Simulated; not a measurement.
# O, space group P2/m: a band structure

Program: an electronic-structure code, Python API.

`o.py`:
```python
# -*- coding: utf-8 -*-
from collections import Counter
import json
import warnings

import dft as az
import numpy as np

OCCUPATIONS = "gaussian"
SIGMA = 0.1
KMESH = (8, 16, 6)
FUNCTIONAL = "r2scan"
N_EMPTY = 10

warnings.simplefilter("ignore", az.DeckWarning)

system = (
    az.Lattice.of((3.095662, 0.0, 0.0), (0.0, 1.520366, 0.0), (-1.031631, 0.0, 4.600127))
    .atom("O", (0.0, 0.5, 0.5))
)

path = [
    ("G", (0.0, 0.0, 0.0)),
    ("Z", (0.0, 0.5, 0.0)),
    ("D", (0.0, 0.5, 0.5)),
    ("B", (0.0, 0.0, 0.5)),
    ("G", (0.0, 0.0, 0.0)),
]
base = (
    system.calculation()
    .occupations(OCCUPATIONS, width=SIGMA)
    .kpoints(*KMESH)
    .functional(FUNCTIONAL)
    .band_structure([point for _, point in path], intervals=4)
    .scf(extra_bands=N_EMPTY)
)
res = base.run(events_out="events.ndjson")
data = res.report
with open("events.ndjson") as stream:
    kinds = Counter(json.loads(line)["event"] for line in stream)
print("events:", {kind: kinds[kind] for kind in ("scf_iter", "scf_done", "notice", "finished")})

energy = data["free_energy_ev"]
print("O: {:.6f} eV = {:.6f} Ry = {:.6f} Ha".format(energy, energy / 13.605693, energy / 27.211386))
print("Fermi level {:.4f} eV, {} k-points, {} symmetry operations".format(data["fermi_energy_ev"], data["n_kpoints"], data["n_symmetry_ops"]))

bands = res.band_structure()
fermi = bands.fermi_energy_ev
print(f"zero of the bands: {fermi:.3f} eV, the Fermi level found on the SCF mesh")
for spin, channel in enumerate(bands.channels):
    print("channel", spin, "- computed levels within 4 eV of the Fermi level")
    for i, (label, _) in enumerate(path):
        levels = channel.eigenvalues_ev[i * 4] - fermi
        print(f"  {label:3s}", " ".join(f"{e:7.3f}" for e in levels if abs(e) < 4))
```

```console
$ python o.py
events: {'scf_iter': 6, 'scf_done': 1, 'notice': 2, 'finished': 1}
O: -564.302552 eV = -41.475473 Ry = -20.737736 Ha
Fermi level -3.0324 eV, 234 k-points, 4 symmetry operations
zero of the bands: -3.032 eV, the Fermi level found on the SCF mesh
channel 0 - computed levels within 4 eV of the Fermi level
  G
  Z     1.174   1.386
  D     1.163   1.386
  B
  G
```

Total energies depend on the potentials; only differences at equal settings carry meaning. A total without «per atom» is that of the cell as typed. For a metal this k-point mesh is coarse: on a finer one energies can move by several to tens of meV an atom and pressures by half a GPa or more, differences at one mesh by less. Only differences from the Fermi energy are physical; the zero of the scale is a convention. No spin polarisation was allowed. This isn't the structure that O takes at ambient conditions. Gaps and levels are Kohn-Sham values on a finite set of k-points. Run time: 4.5 s on 1 thread of Intel(R) Xeon(R) 6975P-C (Granite Rapids) (shared host), peak memory 0.43 GiB.

(A comment or docstring line of the script was reworded after the run, the code is as it ran; lines on the test bed's own set-up are left out of the output.)
